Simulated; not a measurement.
# CsH: a single-point run

Aim: a sound single-point run of CsH. The structure is shown as the input types it.

Computed with an electronic-structure code (DFT, PBEsol, PAW with the program's default frozen-core files, scalar-relativistic, unless a step's input says otherwise).

### 1 The structure to begin with

Symmetry: Pm-3m, No. 221, cubic system. Conventional cell: a = 3.818 Å, b = 3.818 Å, c = 3.818 Å, α = 90.00°, β = 90.00°, γ = 90.00°. Cs (site symmetry m-3m) has 8 H at 3.31 Å as nearest neighbours. H (site symmetry m-3m) is surrounded by 8 Cs at 3.31 Å.

The input asks for a charge of +0.5 e on the cell.

Coordinates:

```cif
data_structure
_symmetry_space_group_name_H-M 'P 1'
_symmetry_Int_Tables_number 1
_cell_length_a 3.8184
_cell_length_b 3.8184
_cell_length_c 3.8184
_cell_angle_alpha 90.000
_cell_angle_beta 90.000
_cell_angle_gamma 90.000
_cell_volume 55.67
loop_
_atom_site_label
_atom_site_type_symbol
_atom_site_fract_x
_atom_site_fract_y
_atom_site_fract_z
_atom_site_occupancy
Cs1 Cs 0.00000 0.00000 0.00000 1
H1 H 0.50000 0.50000 0.50000 1
```

### 2 The run

The input, input.yaml:

```yaml
crystal:
  lattice:
    - [3.81840854, 0.0, 0.0]
    - [0.0, 3.81840854, 0.0]
    - [0.0, 0.0, 3.81840854]
  atoms:
    - { symbol: Cs, position: [0.0, 0.0, 0.0] }
    - { symbol: H, position: [0.5, 0.5, 0.5] }
kpoints:
  mp_grid: { grid: [7, 7, 7] }
  band_path:
    path:
      - [0.0, 0.0, 0.0]
      - [0.0, 0.5, 0.0]
      - [0.5, 0.5, 0.0]
      - [0.0, 0.0, 0.0]
      - [0.5, 0.5, 0.5]
      - [0.0, 0.5, 0.0]
      - [0.5, 0.5, 0.5]
      - [0.5, 0.5, 0.0]
    npoints: 6
scf:
  occupations: { method: fermi_dirac, width: 0.03 }
  max_iter: 75
hamiltonian:
  xc: pbesol
  pseudopotentials: { kind: paw }
output:
  forces: true
  stress: true
  eigenvalues: true
  efg: { contact_densities: true }
  populations: true
total_charge: 0.5
```

The run is started by

```sh
dft run input.yaml --threads 1 --pin off --max-ram 2048MiB --backend cpu --events-out ev --progress --plain --runs-dir out
```

What happens when this is run?

The run converged and reported no error, with warnings (gradients without spin orbit). Convergence says nothing about whether the input makes sense.

In the input, total_charge is 0.5. The typed charge changes the electron count, so this is no longer the system that was meant.

To check: delete total_charge (the default then holds).

Cost: of two timed runs behind this (inputs of 2 atoms), the shorter took 2.3 s of wall time and the longer 2.5 s, on one thread of Intel Xeon Platinum 8488C (Sapphire Rapids). The hosts were shared with other jobs. The program was a development build.
